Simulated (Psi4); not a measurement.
# B3LYP/cc-pVDZ run of GeSiH6 (SMILES [SiH3][GeH3])

What is the vertical singlet–triplet gap of GeSiH6 at B3LYP/cc-pVDZ? 

Program for the calculation: Psi4 1.11.

5 further runs of the same task are left out: 4 that didn't finish, 1 set aside as unsound or not needed. Runs told in other sessions of the task aren't counted.

## (1) The molecule

GeSiH6 has 8 atoms, charge 0, and is taken as a singlet. SMILES: `[SiH3][GeH3]`. The shape is that of a PBE0-D4/def2-TZVP optimisation.

Bond lengths: Si1–Ge2 2.378 Å, Si1–H3 1.487 Å, Si1–H4 1.487 Å, Si1–H5 1.487 Å, Ge2–H6 1.538 Å, Ge2–H7 1.538 Å, Ge2–H8 1.538 Å. Some angles: Si1–Ge2–H6 110.6°, Si1–Ge2–H7 110.6°, Si1–Ge2–H8 110.6°, Ge2–Si1–H3 110.1°, Ge2–Si1–H4 110.1°, Ge2–Si1–H5 110.1°, H6–Ge2–H7 108.3°, H6–Ge2–H8 108.3°, H7–Ge2–H8 108.3°, H3–Si1–H4 108.8°.

## (2) The energy at B3LYP/cc-pVDZ

Input file job.json:

```json
{
  "schema_name": "qcschema_input",
  "schema_version": 1,
  "molecule": {
    "schema_name": "qcschema_molecule",
    "schema_version": 2,
    "symbols": ["Si", "Ge", "H", "H", "H", "H", "H", "H"],
    "geometry": [-0.97642149, 0.73037915, -1.90900133, 1.00098793, -0.74417415, 1.84701831, -3.58084203, 1.61987323, -1.3434063, -1.11645019, -1.33868199, -3.80458561, 0.49284057, 2.86199022, -2.99975125, 1.16992944, 1.38630309, 3.81611294, 3.69309177, -1.68280111, 1.28331301, -0.50890325, -2.9407918, 3.00485351],
    "molecular_charge": 0,
    "molecular_multiplicity": 1,
    "fix_symmetry": "c1"
  },
  "driver": "energy",
  "model": {
    "method": "b3lyp",
    "basis": "cc-pVDZ"
  },
  "keywords": {
    "reference": "rks",
    "puream": true,
    "e_convergence": 1e-09,
    "d_convergence": 1e-08,
    "scf_type": "pk",
    "dft_radial_points": 99,
    "dft_spherical_points": 590,
    "scf_properties": ["QUADRUPOLE", "MULLIKEN_CHARGES", "LOWDIN_CHARGES"]
  }
}
```

Run with:

```sh
psi4 --qcschema job.json -n 1 --memory 2200MB
```

stdout:

```text
[...]
  Running in c1 symmetry.
[...]
  Nuclear repulsion =  172.848354235310609
[...]
  Multiplicity = 1
[...]
  Nalpha       = 26
  Nbeta        = 26
[...]
    Number of basis functions: 75
[...]
   @RKS iter   1: -2369.30663210173498   -2.84702e+00   1.59005e-02 ADIIS/DIIS
[...]
   @RKS iter   9: -2370.12257252795098   -1.09139e-11   3.76995e-09 DIIS
[...]
    Orbital Energies [Eh]
    ---------------------
    Doubly Occupied:
       1A   -398.777518     2A    -66.139582     3A    -49.821008
       4A    -44.342695     5A    -44.342544     6A    -44.342543
       7A     -6.234117     8A     -5.288881     9A     -4.404613
      10A     -4.404531    11A     -4.404531    12A     -3.647232
      13A     -3.646830    14A     -3.646830    15A     -1.223414
      16A     -1.223414    17A     -1.222305    18A     -1.220761
      19A     -1.220761    20A     -0.580401    21A     -0.515038
      22A     -0.363173    23A     -0.363152    24A     -0.335940
      25A     -0.335918    26A     -0.295101
[...]
  @RKS Final Energy: -2370.12257252795098
   => Energetics <=
    Nuclear Repulsion Energy =            172.8483542353106088
    One-Electron Energy =               -3643.2925753192571392
    Two-Electron Energy =                1182.5570895723674312
    DFT Exchange-Correlation Energy =     -82.2354410163718654
    Empirical Dispersion Energy =           0.0000000000000000
    VV10 Nonlocal Energy =                  0.0000000000000000
    Total Energy =                      -2370.1225725279514336
[...]
 Multipole Moments:
 ------------------------------------------------------------------------------------
     Multipole            Electronic (a.u.)      Nuclear  (a.u.)        Total (a.u.)
 ------------------------------------------------------------------------------------
 L = 1.  Multiply by 2.5417464519 to convert [e a0] to [Debye]
 Dipole X            :          4.0275343           -4.0468023           -0.0192681
 Dipole Y            :         -3.0056777            3.0197182            0.0140405
 Dipole Z            :          7.6512207           -7.6876906           -0.0364699
 Magnitude           :                                                    0.0435712
 L = 2.  Multiply by 1.3450342976 to convert [e a0^2] to [Debye ang]
 Quadrupole XX       :        -95.1522704           68.7143752          -26.4378952
 Quadrupole XY       :         35.2777205          -35.1772691            0.1004514
[...]
  Mulliken Charges: (a.u.)
   Center  Symbol    Alpha    Beta     Spin     Total
       1    SI     6.91235  6.91235  0.00000  0.17529
       2    GE    15.92418 15.92418  0.00000  0.15164
       3     H     0.52775  0.52775  0.00000 -0.05550
       4     H     0.52774  0.52774  0.00000 -0.05547
       5     H     0.52775  0.52775  0.00000 -0.05549
       6     H     0.52675  0.52675  0.00000 -0.05350
       7     H     0.52675  0.52675  0.00000 -0.05351
       8     H     0.52673  0.52673  0.00000 -0.05346
   Total alpha = 26.00000, Total beta = 26.00000, Total charge = -0.00000
[...]
```

The result, in JSON:

```text
{
 "driver": "energy",
 "model": {
  "method": "b3lyp",
  "basis": "cc-pVDZ"
 },
 "success": true,
 "return_result": -2370.122572527951,
 "properties": {
  "calcinfo_nbasis": 75,
  "calcinfo_nmo": 75,
  "calcinfo_nalpha": 26,
  "calcinfo_nbeta": 26,
  "calcinfo_natom": 8,
  "nuclear_repulsion_energy": 172.8483542353106,
  "return_energy": -2370.122572527951,
  "scf_one_electron_energy": -3643.292575319257,
  "scf_two_electron_energy": 1182.5570895723674,
  "scf_xc_energy": -82.23544101637187,
  "scf_dipole_moment": [-0.01926807069498615, 0.014040516272878723, -0.0364698859541166],
  "scf_total_energy": -2370.122572527951,
  "scf_iterations": 9
 }
}
```

It took 14 s on 1 thread of Intel Xeon 6975P-C (Granite Rapids), shared host; peak memory 1.4 GiB.

## (3) The triplet: energy and forces at UB3LYP/cc-pVDZ

Input file geh6si.xyz:

```xyz
8
GeH6Si
Si    -0.516700     0.386500    -1.010200
Ge     0.529700    -0.393800     0.977400
H     -1.894900     0.857200    -0.710900
H     -0.590800    -0.708400    -2.013300
H      0.260800     1.514500    -1.587400
H      0.619100     0.733600     2.019400
H      1.954300    -0.890500     0.679100
H     -0.269300    -1.556200     1.590100
```

Input file calc.py:

```python
import psi4

psi4.set_memory('2200 MB')
psi4.set_num_threads(1)
psi4.core.set_output_file('psi4.out', False)

with open('geh6si.xyz') as f:
    atoms = ''.join(f.readlines()[2:])
m = psi4.geometry('0 3\n' + atoms + 'symmetry c1')

psi4.set_options({
    'basis': 'cc-pVDZ',
    'reference': 'uks',
    'puream': True,
    'e_convergence': 1e-09,
    'd_convergence': 1e-08,
    'scf_type': 'pk',
    'dft_radial_points': 99,
    'dft_spherical_points': 590,
    'maxiter': 100,
})

energy_value = psi4.gradient('B3LYP', molecule=m)
print('gradient / Eh bohr^-1')
print(energy_value.np.round(6))
```

Run with:

```sh
python calc.py
```

psi4.out:

```text
[...]
  Running in c1 symmetry.
[...]
  Nuclear repulsion =  172.848354194366692
[...]
  Multiplicity = 3
[...]
  Nalpha       = 27
  Nbeta        = 25
[...]
    Number of basis functions: 75
[...]
   @UKS iter   1: -2368.87913361655956   -2.41952e+00   1.63773e-02 ADIIS/DIIS
[...]
   @UKS iter  19: -2369.87328624212023   -8.18545e-12   4.52325e-09 DIIS
[...]
   @S^2 Observed:                2.002551263E+00
[...]
  @UKS Final Energy: -2369.87328624212023
   => Energetics <=
    Nuclear Repulsion Energy =            172.8483541943666921
    One-Electron Energy =               -3642.0659425152625772
    Two-Electron Energy =                1181.5596387314208187
    DFT Exchange-Correlation Energy =     -82.2153366526451208
    Empirical Dispersion Energy =           0.0000000000000000
    VV10 Nonlocal Energy =                  0.0000000000000000
    Total Energy =                      -2369.8732862421202299
  UHF NO Occupations:
  HONO-2 :   25  A 1.9992978
  HONO-1 :   26  A 1.0000000
[...]
 Multipole Moments:
 ------------------------------------------------------------------------------------
     Multipole            Electronic (a.u.)      Nuclear  (a.u.)        Total (a.u.)
 ------------------------------------------------------------------------------------
 L = 1.  Multiply by 2.5417464519 to convert [e a0] to [Debye]
 Dipole X            :          4.0873617           -4.0468023            0.0405594
 Dipole Y            :         -3.0496988            3.0197182           -0.0299806
 Dipole Z            :          7.7645341           -7.6876906            0.0768435
 Magnitude           :                                                    0.0919175
[...]
  -Total Gradient:
     Atom            X                  Y                   Z
    ------   -----------------  -----------------  -----------------
       1        0.055763279572    -0.041853581267     0.107244449679
       2       -0.048376164542     0.036322857786    -0.092846134853
       3        0.003835176584    -0.000078412863    -0.007275287654
       4       -0.002388914533     0.007630178212    -0.000322033933
       5       -0.006725291292    -0.003659030172    -0.002427828832
       6        0.000413599303    -0.010921857599    -0.006706636557
       7       -0.010787805552     0.003164293113     0.005318554249
       8        0.008265559571     0.009396209262    -0.002986474616
[...]
```

The script printed:

```text
gradient / Eh bohr^-1
[[ 5.57630e-02 -4.18540e-02  1.07244e-01]
 [-4.83760e-02  3.63230e-02 -9.28460e-02]
 [ 3.83500e-03 -7.80000e-05 -7.27500e-03]
 [-2.38900e-03  7.63000e-03 -3.22000e-04]
 [-6.72500e-03 -3.65900e-03 -2.42800e-03]
 [ 4.14000e-04 -1.09220e-02 -6.70700e-03]
 [-1.07880e-02  3.16400e-03  5.31900e-03]
 [ 8.26600e-03  9.39600e-03 -2.98600e-03]]
```

It took 51 s on 1 thread of Intel Xeon 6975P-C (Granite Rapids), shared host; peak memory 1.4 GiB.

## (4) Outcome

At B3LYP/cc-pVDZ:

| quantity | value |
| --- | --- |
| singlet: total energy | -2370.12257 Eh |
| singlet: dipole moment | 0.11 D |
| singlet: HOMO energy | -8.03 eV |
| singlet: LUMO energy | 0.44 eV |
| singlet: HOMO–LUMO gap | 8.47 eV |
| triplet: total energy | -2369.87329 Eh |
| triplet: dipole moment | 0.23 D |
| triplet: HOMO energy (highest over α and β) | -1.62 eV |
| triplet: ⟨S²⟩ | 2.003 |
| triplet: largest force on an atom | 6.578 eV/Å |
| vertical energy of the triplet above the singlet | 6.783 eV |

What this shows: At this shape the triplet lies 6.78 eV (655 kJ/mol) above the singlet.
